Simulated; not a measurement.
# Sn2SeS: the cost of one run

Program: an electronic-structure code. Level of theory: DFT PBE, scalar-relativistic, plane waves, PAW. These are calculated values, not measurements.

1 further run of the same task is left out (set aside as unsound or not needed).

## (1) The system as given

It takes space group R-3m (No. 166, trigonal). The conventional cell has a = 4.212 Å, b = 4.212 Å, c = 20.617 Å, α = 90.00°, β = 90.00°, γ = 120.00°. Sn (site symmetry 3m) is surrounded by 3 S at 2.94 Å and 3 Se at 3.02 Å. Se (site symmetry -3m) has 6 Sn at 3.02 Å as nearest neighbours. S (site symmetry -3m) has 6 Sn at 2.94 Å as nearest neighbours.

Structure file:

```
CELL_PARAMETERS angstrom
2.10606 1.21594 6.87239
-2.10606 1.21594 6.87239
0.00000 -2.43187 6.87239
ATOMIC_POSITIONS crystal
Sn 0.74657 0.74657 0.74657
Sn 0.25343 0.25343 0.25343
Se 0.50000 0.50000 0.50000
S 0.00000 0.00000 0.00000
```

The cell was relaxed beforehand at this level, from a generated guess; it is a trial structure. At a tolerance of 0.02 Å it has space group R-3m (No. 166); it has 26.40 Å³/atom, an uncorrected energy of -0.42 eV/atom over the elements.

## (2) Bands, states and charges

Contents of input.yaml:

```yaml
crystal:
  lattice:
    - [2.1060643991, 1.2159368477, 6.8723912102]
    - [-2.1060643991, 1.2159368477, 6.8723912102]
    - [0.0, -2.4318736954, 6.8723912102]
  atoms:
    - { symbol: Sn, position: [0.7465700691, 0.7465700691, 0.7465700691] }
    - { symbol: Sn, position: [0.2534299309, 0.2534299309, 0.2534299309] }
    - { symbol: Se, position: [0.5, 0.5, 0.5] }
    - { symbol: S, position: [0.0, 0.0, 0.0] }
basis:
  ecutwfc: 420
kpoints:
  mp_grid: { grid: [12, 12, 12] }
  band_path:
    path:
      - [[0.0, 0.0, 0.0], [0.5, 0.5, 0.5], [0.81246369, 0.18753631, 0.5]]
      - [[0.5, -0.18753631, 0.18753631], [0.5, 0.0, 0.0], [0.0, 0.0, 0.0], [0.34376816, -0.34376816, 0.0]]
      - [[0.65623184, 0.0, 0.34376816], [0.5, 0.0, 0.5], [0.0, 0.0, 0.0]]
    npoints: 14
hamiltonian:
  xc: pbe
scf:
  occupations: { method: gaussian, width: 0.02 }
  n_extra_bands: 10
output:
  forces: true
  stress: true
  eigenvalues: true
  populations: true
  dos: { projected: true, de: 0.02, nscf_kmesh: { grid: [15, 15, 15] } }
  bader: true
```

Command:

```sh
$ dft run input.yaml --threads 1 --pin off --max-ram 2560MiB --backend cpu --events-out ev --progress --plain --runs-dir out
```

**Question.** How long does this run take on 1 thread of Intel Xeon Platinum 8488C (Sapphire Rapids), shared host, and how much memory does it need?

About 81 s, with a peak of 1.1 GiB.
